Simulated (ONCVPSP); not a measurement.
# Pseudopotential generation for copper: ONCV, LDA (Perdew-Wang 92)

Do these settings give a usable potential? It is generated, then checked for transferability, scattering, ghosts and hardness.

The numbers are computed with ONCVPSP 4.0.1.1 (patched build) (LDA (Perdew-Wang 92), scalar-relativistic, spin-unpolarised reference atom).

## 1. The design

Typed settings, in words:

- element: copper (Cu, Z = 29)
- type: optimised norm-conserving Vanderbilt (ONCV)
- frozen core: [Ne]
- valence charge: 19
- reference configuration: 3s2 3p6 3d10 4s1
- partial waves: 3s+4s: rc 1.25 bohr, ncon 4, nbas 8, qcut 11.2 1/bohr, 2 projectors; 3p: rc 1.05 bohr, ncon 4, nbas 9, qcut 12.3 1/bohr, 2 projectors, debl 3.2 Ha; 3d: rc 1.00 bohr, ncon 5, nbas 10, qcut 12.3 1/bohr, 1 projector; f scattering state at 0.46 Ha: rc 1.35 bohr, ncon 4, nbas 8, qcut 7.9 1/bohr, 3 projectors, debl 2.5 Ha
- local potential: polynomial inside 0.85 bohr (lpopt 5, dvloc0 3 Ha)
- core correction: Teter function, fcfact 4, rcfact 1.65

The outer shells as boxes (Hund's rule for the drawing; the calculation is spin-unpolarised):

```
[Ne] core
3s [↑↓]
3p [↑↓][↑↓][↑↓]
3d [↑↓][↑↓][↑↓][↑↓][↑↓]
4s [↑ ]
```

An earlier all-electron run gives the scale for the radii.

All-electron outer shells of the reference configuration (LDA (PZ), scalar-relativistic, ld1.x):

```tsv
shell	level (eV)	outermost node (bohr)	outermost maximum (bohr)
2p	-916.44	–	0.16
3s	-114.15	0.29	0.61
3p	-72.03	0.26	0.62
3d	-5.32	–	0.60
4s	-4.87	0.89	2.24
4p	-0.79	0.98	3.52
```

## 2. The generation run

File Cu.dat:

```
# ATOM AND REFERENCE CONFIGURATION
# atsym  z   nc   nv     iexc    psfile
  Cu 29.00    3    4  -001012      upf
#
#   n    l    f
    1    0    2.00
    2    0    2.00
    2    1    6.00
    3    0    2.00
    3    1    6.00
    3    2   10.00
    4    0    1.00
#
# PSEUDOPOTENTIAL AND OPTIMIZATION
# lmax
    3
#
#   l,   rc,      ep,       ncon, nbas, qcut
    0    1.25    0.00    4    8   11.20
    1    1.05    0.00    4    9   12.30
    2    1.00    0.00    5   10   12.30
    3    1.35    0.46    4    8    7.90
#
# LOCAL POTENTIAL
# lloc, lpopt,  rc(5),   dvloc0
    4    5    0.85    3.00
#
# VANDERBILT-KLEINMAN-BYLANDER PROJECTORs
# l, nproj, debl
    0    2    2.00
    1    2    3.20
    2    1    2.00
    3    3    2.50
#
# MODEL CORE CHARGE
# icmod, fcfact, rcfact
    3    4.00    1.65
#
# LOG DERIVATIVE ANALYSIS
# epsh1, epsh2, depsh
   -6.00    5.00    0.04
#
# OUTPUT GRID
# rlmax, drl
    6.00    0.01
#
# TEST CONFIGURATIONS
# ncnf
    4
# nvcnf
#   n    l    f
    4
    3    0    2.00
    3    1    6.00
    3    2   10.00
    4    0    0.00
#
    4
    3    0    2.00
    3    1    6.00
    3    2    9.00
    4    0    0.00
#
    4
    3    0    2.00
    3    1    6.00
    3    2    8.00
    4    0    0.00
#
    4
    3    0    1.00
    3    1    6.00
    3    2   10.00
    4    0    1.00
#
```

Started as:

```
$ oncvpsp.x < Cu.dat > Cu.out
```

The output, Cu.out (without the consistency checks and plot data):

```text
ONCVPSP  (Optimized Norm-Conservinng Vanderbilt PSeudopotential)
scalar-relativistic version 4.0.1.1, modified

#   n    l    f        energy (Ha)
    1    0    2.00    -3.2461996E+02
    2    0    2.00    -3.8968717E+01
    2    1    6.00    -3.3678021E+01
    3    0    2.00    -4.1949477E+00
    3    1    6.00    -2.6471307E+00
    3    2   10.00    -1.9566612E-01
    4    0    1.00    -1.7853985E-01

Reference configufation results
  iterations    39
  all-electron total energy (Ha)   -1.65226354D+03

Begin loop to  construct optimized pseudo wave functions
and semi-local pseudopoentials for all angular momenta

Calculating optimized projector #   1

 for l=   0

    Fraction of norm inside rc  0.958398
    Optimizing pswf for qcut=  11.21 a_B^-1,  ecut=  62.87 Ha
    Residual kinetic energy error=  1.10D-07 Ha

    Energy error per electron        Cutoff
         Ha          eV             Ha
         0.01000     0.27211       25.71
         0.00100     0.02721       37.76
         0.00010     0.00272       46.21
         0.00001     0.00027       52.60

Calculating optimized projector #   2

 for l=   0

    Fraction of norm inside rc  0.036845
    Optimizing pswf for qcut=  11.21 a_B^-1,  ecut=  62.87 Ha
    Residual kinetic energy error=  1.20D-07 Ha

    Energy error per electron        Cutoff
         Ha          eV             Ha
         0.01000     0.27211        9.14
         0.00100     0.02721       30.42
         0.00010     0.00272       42.25
         0.00001     0.00027       50.83

   Wellstate for l =  1  n =  4
     eigenvalue =   0.5529
     asymptotic potential =   1.0529
     half-point radius =  2.4364

Calculating optimized projector #   1

 for l=   1

    Fraction of norm inside rc  0.845931
    Optimizing pswf for qcut=  12.30 a_B^-1,  ecut=  75.68 Ha
    Residual kinetic energy error=  5.46D-08 Ha

    Energy error per electron        Cutoff
         Ha          eV             Ha
         0.01000     0.27211       36.95
         0.00100     0.02721       46.91
         0.00010     0.00272       55.73
         0.00001     0.00027       63.30

Calculating optimized projector #   2

 for l=   1

    Fraction of norm inside rc  0.055093
    Optimizing pswf for qcut=  12.30 a_B^-1,  ecut=  75.68 Ha
    Residual kinetic energy error=  1.12D-07 Ha

    Energy error per electron        Cutoff
         Ha          eV             Ha
         0.01000     0.27211       28.84
         0.00100     0.02721       39.70
         0.00010     0.00272       49.11
         0.00001     0.00027       56.79

Calculating optimized projector #   1

 for l=   2

    Fraction of norm inside rc  0.596470
    Optimizing pswf for qcut=  12.28 a_B^-1,  ecut=  75.39 Ha
    Residual kinetic energy error=  3.09D-03 Ha

    Energy error per electron        Cutoff
         Ha          eV             Ha
         0.01000     0.27211       67.72
         0.00100     0.02721      155.79
         0.00010     0.00272      364.98
         0.00001     0.00027      637.35

   Wellstate for l =  3  n =  4
     eigenvalue =   0.4600
     asymptotic potential =   0.9600
     half-point radius =  7.3694

   Wellstate for l =  3  n =  5
     eigenvalue =   2.9600
     asymptotic potential =   3.4600
     half-point radius =  3.2362

   Wellstate for l =  3  n =  6
     eigenvalue =   5.4600
     asymptotic potential =   5.9600
     half-point radius =  3.0146

Calculating optimized projector #   1

 for l=   3

    Fraction of norm inside rc  0.000407
    Optimizing pswf for qcut=   7.90 a_B^-1,  ecut=  31.18 Ha
    Residual kinetic energy error=  3.66D-07 Ha

    Energy error per electron        Cutoff
         Ha          eV             Ha
         0.01000     0.27211        1.21
         0.00100     0.02721        2.57
         0.00010     0.00272        8.03
         0.00001     0.00027       18.10

Calculating optimized projector #   2

 for l=   3

    Fraction of norm inside rc  0.087324
    Optimizing pswf for qcut=   7.90 a_B^-1,  ecut=  31.18 Ha
    Residual kinetic energy error=  4.45D-04 Ha

    Energy error per electron        Cutoff
         Ha          eV             Ha
         0.01000     0.27211       17.81
         0.00100     0.02721       28.05
         0.00010     0.00272       37.64
         0.00001     0.00027       87.07

Calculating optimized projector #   3

 for l=   3

    Fraction of norm inside rc  0.138983
    Optimizing pswf for qcut=   7.90 a_B^-1,  ecut=  31.18 Ha
    Residual kinetic energy error=  4.52D-03 Ha

    Energy error per electron        Cutoff
         Ha          eV             Ha
         0.01000     0.27211       27.70
         0.00100     0.02721       37.28
         0.00010     0.00272       65.57
         0.00001     0.00027      195.56

Construct Vanderbilt / Kleinmman-Bylander projectors

B matrix Hermiticity error, ll=   0
   1   2    4.2434E-04

  Orthonormal projector coefficients  1.3035E+01  1.8210E+00

B matrix Hermiticity error, ll=   1
   1   2    4.7995E-04

  Orthonormal projector coefficients  2.6385E+00 -6.5772E-01

B matrix Hermiticity error, ll=   3
   1   2    2.6911E-06
   1   3   -8.9574E-06
   2   3    9.0197E-05

  Orthonormal projector coefficients -1.1397E+03 -4.1230E+00 -1.9622E+00

Model core correction analysis
  based on d2Exc/dn_idn_j

d2excae - all-electron derivatives

   -4.111604D-02   -3.848420D-02   -2.743010D-02   -1.784614D-03
   -3.848430D-02   -3.698857D-02   -2.694409D-02   -2.188155D-03
   -2.743036D-02   -2.694427D-02   -2.406293D-02   -7.434485D-03
   -1.784612D-03   -2.188100D-03   -7.431552D-03   -3.348891D-02

d2excps - pseudofunction derivatives with no core correction

   -4.735518D-02   -4.148469D-02   -3.051429D-02   -2.192961D-03
   -4.148510D-02   -3.953488D-02   -3.046235D-02   -2.344996D-03
   -3.051461D-02   -3.046253D-02   -2.630175D-02   -7.525883D-03
   -2.193050D-03   -2.344946D-03   -7.522952D-03   -3.350990D-02

rms 2nd derivative error    2.652967E-03

rmatch, rhocmatch    0.3521   76.9051

Teter function model core charge with specified parameters

d2excps - pseudofunction derivatives with core correction

   -3.669662D-02   -3.514177D-02   -2.688052D-02   -1.677824D-03
   -3.514175D-02   -3.488908D-02   -2.751778D-02   -2.052063D-03
   -2.688062D-02   -2.751789D-02   -2.431945D-02   -7.364077D-03
   -1.677811D-03   -2.052001D-03   -7.361143D-03   -3.348459D-02

rms 2nd derivative error    1.726297E-03

Pseudoatom total energy -196.824581

Diagnostic tests using Vanderbilt-Kleinman-Bylander pseudopotentials
  1 or more projectors used as specified by nproj input data

   l    rcore       rmatch      e in        delta e   norm test  slope test

   0   1.2513936   1.2893886  -4.1949477   0.0000105   1.0002330   1.0002126
   0   1.2513936   1.2893886  -0.1785398   0.0000050   1.0000447   1.0000344

   1   1.0520890   1.0840327  -2.6471307  -0.0000061   1.0002118   1.0002380
   1   1.0520890   1.0840327   0.5528693   0.0000388   1.0004327   1.0004327

   2   1.0029254   1.0333764  -0.1956661   0.0000010   1.0000024   1.0000082

   3   1.3525947   1.3936624   0.4600000   0.0000486   1.0000595   1.0000595
   3   1.3525947   1.3936624   2.9600000   0.0001184   1.0001164   1.0001164
   3   1.3525947   1.3936624   5.4600000   0.0001198   1.0002510   1.0002510

 Testing for bound ghosts
   n   l    E NL Schr. Eq   E Basis Diag.   E Cutoff

   1   0       -4.194937       -4.194935    168.78
   2   0       -0.178535       -0.011749    168.78

   2   1       -2.647137       -2.646962    357.56

   3   2       -0.195665       -0.170707    440.27

       3                    -1006.910869    267.09  WARNING - GHOST(-)

 Testing for highly-localized positive-energy ghosts
       l    <radius>/rc     E Basis Diag.   E Cutoff

       3        0.815657      159.916368    267.09  WARNING - GHOST(+)

Test configuration 0

   n   l     f        eae           eps        diff
   1   0  2.0000 -324.61996195
   2   0  2.0000  -38.96871653
   2   1  6.0000  -33.67802090
   3   0  2.0000   -4.19494765   -4.19493717    1.05D-05
   3   1  6.0000   -2.64713068   -2.64713680   -6.12D-06
   3   2 10.0000   -0.19566612   -0.19566507    1.05D-06
   4   0  1.0000   -0.17853985   -0.17853487    4.98D-06

    Total energies and differences
      AE_ref= -1.65226354D+03  AE_tst= -1.65226354D+03  dif=  0.00D+00
      PS_ref= -1.96824581D+02  PS_tst= -1.96824581D+02  dif=  1.39D-12
      PSP excitation error= -1.39D-12

Test configuration 1

   n   l     f        eae           eps        diff
   1   0  2.0000 -324.93950587
   2   0  2.0000  -39.27851046
   2   1  6.0000  -33.98869132
   3   0  2.0000   -4.51415194   -4.51354829    6.04D-04
   3   1  6.0000   -2.96742625   -2.96691244    5.14D-04
   3   2 10.0000   -0.51474213   -0.51471367    2.85D-05

    Total energies and differences
      AE_ref= -1.65226354D+03  AE_tst= -1.65195377D+03  dif=  3.10D-01
      PS_ref= -1.96824581D+02  PS_tst= -1.96514876D+02  dif=  3.10D-01
      PSP excitation error=  5.74D-05

Test configuration 2

   n   l     f        eae           eps        diff
   1   0  2.0000 -325.56606652
   2   0  2.0000  -39.91728589
   2   1  6.0000  -34.62600406
   3   0  2.0000   -5.13741963   -5.13846482   -1.05D-03
   3   1  6.0000   -3.58579148   -3.58655217   -7.61D-04
   3   2  9.0000   -1.10195248   -1.10238051   -4.28D-04

    Total energies and differences
      AE_ref= -1.65226354D+03  AE_tst= -1.65115671D+03  dif=  1.11D+00
      PS_ref= -1.96824581D+02  PS_tst= -1.95717571D+02  dif=  1.11D+00
      PSP excitation error= -1.81D-04

Test configuration 3

psatom: WARNING lschvkbb convergence error n,l,iter=   3   2   3
ea(ii),et,emin,emax -1.956651E-01 -2.152316E-01 -2.152316E-01 -2.152316E-01
run_config: WARNING for fully non-local PS atom, stg. 1
 WARNING no output for configuration 4

Test configuration 4

   n   l     f        eae           eps        diff
   1   0  2.0000 -325.36241681
   2   0  2.0000  -39.59584886
   2   1  6.0000  -34.31518911
   3   0  1.0000   -4.78405616   -4.79492470   -1.09D-02
   3   1  6.0000   -3.23064080   -3.23358997   -2.95D-03
   3   2 10.0000   -0.74078833   -0.74292396   -2.14D-03
   4   0  1.0000   -0.51511180   -0.51485193    2.60D-04

    Total energies and differences
      AE_ref= -1.65226354D+03  AE_tst= -1.64779000D+03  dif=  4.47D+00
      PS_ref= -1.96824581D+02  PS_tst= -1.92345120D+02  dif=  4.48D+00
      PSP excitation error= -5.93D-03
```

Wall time 7 s (1 thread of Neoverse-N1, shared host).

Partial waves on a coarse radial grid (AE all-electron, PS pseudo):

```tsv
r (bohr)	3p AE	3p PS	3d AE	3d PS
0.068	-0.4687	0.0426	0.0428	0.0083
0.135	-0.6489	0.1606	0.1926	0.0585
0.202	-0.3830	0.3361	0.3922	0.1726
0.270	0.0682	0.5460	0.5874	0.3530
0.338	0.5089	0.7585	0.7455	0.5741
0.405	0.8482	0.9443	0.8567	0.7863
0.473	1.0768	1.0897	0.9271	0.9526
0.540	1.1989	1.1804	0.9617	1.0489
0.608	1.2415	1.2187	0.9701	1.0771
0.675	1.2257	1.2092	0.9595	1.0450
0.742	1.1723	1.1632	0.9363	0.9807
0.810	1.0948	1.0909	0.9045	0.9172
0.878	1.0052	1.0039	0.8678	0.8692
0.945	0.9125	0.9122	0.8291	0.8291
1.013	0.8192	0.8191	0.7890	0.7890
1.080	0.7312	0.7310	0.7497	0.7497
1.148	0.6475	0.6474	0.7107	0.7107
1.215	0.5718	0.5717	0.6736	0.6736
1.283	0.5020	0.5019	0.6375	0.6375
1.350	0.4402	0.4401	0.6036	0.6036
1.418	0.3842	0.3841	0.5711	0.5711
1.485	0.3352	0.3351	0.5407	0.5407
1.553	0.2913	0.2912	0.5116	0.5116
1.620	0.2534	0.2533	0.4847	0.4847
1.688	0.2195	0.2195	0.4588	0.4588
1.755	0.1904	0.1904	0.4349	0.4349
```

Densities times 4π (e/bohr³); a dash where the program caps the true core:

```tsv
r (bohr)	pseudo valence	true core	model core
0.068	18.81	–	294.5
0.202	39.63	–	208.9
0.338	73.21	98.15	101.5
0.473	83.81	9.045	32.08
0.608	63.47	0.7741	5.707
0.742	37.01	0.06607	0.3829
0.878	20.14	0.005465	0.0002328
1.013	11.18	0.0004667	0.004922
1.148	6.3	4.054e-05	2.975e-05
1.283	3.679	3.533e-06	0.0002888
1.418	2.248	3.554e-07	1.446e-05
1.553	1.438	0	2.975e-05
1.688	0.9623	0	4.848e-06
```

## 3. The configuration tests of the same run

1 test gave no usable energy difference (3s2 3p6 3d8 4s0).

The tests as a table, with energies relative to 3s2 3p6 3d10 4s1.

| valence configuration | charge | ΔE all-electron (eV) | error AE − PS (meV) |
| --- | --- | --- | --- |
| 3s2 3p6 3d10 4s0 | +1 | 8.429 | +1.6 |
| 3s2 3p6 3d9 4s0 | +2 | 30.118 | -4.9 |
| 3s1 3p6 3d10 4s1 | +1 | 121.731 | -161 |

## 4. Logarithmic derivatives

Taken from the files of the generation run. The phase is arctan(r·R′/R) of the radial function R, unwrapped, with energies in Ha. A pole is an energy at which the radial function vanishes at the test radius. The pseudo phase is shifted by a multiple of π to meet the all-electron one at the reference energy. Levels narrower than the energy grid can be missing from the poles. The last column is the largest difference on the grid between −0.5 and +0.5 Ha.

| channel | radius (bohr) | reference (Ha) | poles AE | poles PS | window around the reference with phases within 0.05 rad (Ha) | largest difference near zero (rad) |
| --- | --- | --- | --- | --- | --- | --- |
| s | 1.27 | -0.18 | -3.65 | -3.65 | the whole range | 0.000 |
| p | 1.06 | -2.65 | -0.94 | -0.94 | the whole range | 0.000 |
| d | 1.01 | -0.20 | 1.91 | 2.01 | below 4.1 | 0.002 |
| f | 1.37 | 0.46 | none | none | the whole range | 0.000 |

Phases (rad) along the scan:

```tsv
E (Ha)	d AE	d PS	p AE	p PS
-5.96	1.156	1.160	0.929	0.929
-5.40	1.121	1.126	0.779	0.779
-4.84	1.078	1.084	0.520	0.520
-4.28	1.022	1.029	0.060	0.060
-3.72	0.945	0.953	-0.543	-0.543
-3.16	0.833	0.844	-0.993	-0.993
-2.60	0.662	0.675	-1.248	-1.248
-2.04	0.382	0.396	-1.400	-1.400
-1.48	-0.059	-0.046	-1.500	-1.500
-0.92	-0.574	-0.570	-1.573	-1.573
-0.36	-0.969	-0.969	-1.632	-1.632
0.20	-1.216	-1.215	-1.684	-1.684
0.76	-1.373	-1.370	-1.732	-1.732
1.32	-1.483	-1.476	-1.780	-1.780
1.88	-1.567	-1.555	-1.831	-1.831
2.44	-1.636	-1.619	-1.888	-1.888
3.00	-1.700	-1.675	-1.956	-1.956
3.56	-1.762	-1.727	-2.042	-2.042
4.12	-1.828	-1.778	-2.156	-2.156
4.68	-1.903	-1.832	-2.317	-2.317
```

## 5. Plane-wave cutoff and ghosts

From the same output: the cutoffs (Ha) at which the residual kinetic energy of the hardest occupied pseudo-wave falls to 1 and 0.1 mHa per electron are 156 Ha and 365 Ha.

The program's own ghost test: GHOST(-) flagged for f at -27399.4 eV; GHOST(+) flagged for f at 4351.5 eV.

Cutoff (Ha) at which the first wave of each channel reaches a given error (Ha per electron):

```tsv
error	s	p	d	f
1.0e-02	25.7	37.0	67.7	1.2
3.2e-03	32.5	42.2	75.8	1.7
1.0e-03	37.8	46.9	155.8	2.6
3.2e-04	42.3	51.8	325.5	4.5
1.0e-04	46.2	55.7	365.0	8.0
3.2e-05	49.7	59.8	391.8	13.0
1.0e-05	52.6	63.3	637.3	18.1
```

## 6. What came out

| quantity | value |
| --- | --- |
| cutoffs for 1 and 0.1 mHa per electron, occupied waves | 156 Ha and 365 Ha |
| bound ghosts | f at -27399.44 eV |
| GHOST(+) flags | f at 4352 eV |
| largest test error (AE − PS) | -161 meV, for 3s1 3p6 3d10 4s1 (1 test unsolved) |
| largest phase difference near zero energy, channels read | 0.002 rad |
| rms error of d²Exc/dn², without and with the model core | 2.65 and 1.73 mHa |

A bound ghost (f) makes it unfit for use: electrons can fall into a state that the atom doesn't have. By total energies transferability is fair for so large an energy: the largest error is 161 meV on 121.7 eV, for 3s1 3p6 3d10 4s1. That test lies far up in energy; among those under 40 eV, nearer to bonding, the largest error is 4.9 meV. Of the tests 1 gave no usable energy difference, which is a warning in itself. The potential is very hard: the looser tolerance needs 156 Ha. At the looser tolerance the 3d wave is the slowest; 3p needs 47 Ha. Near zero energy the phases of the channels with partial waves agree within 0.002 rad. The program also flags highly localised states, GHOST(+) (f).
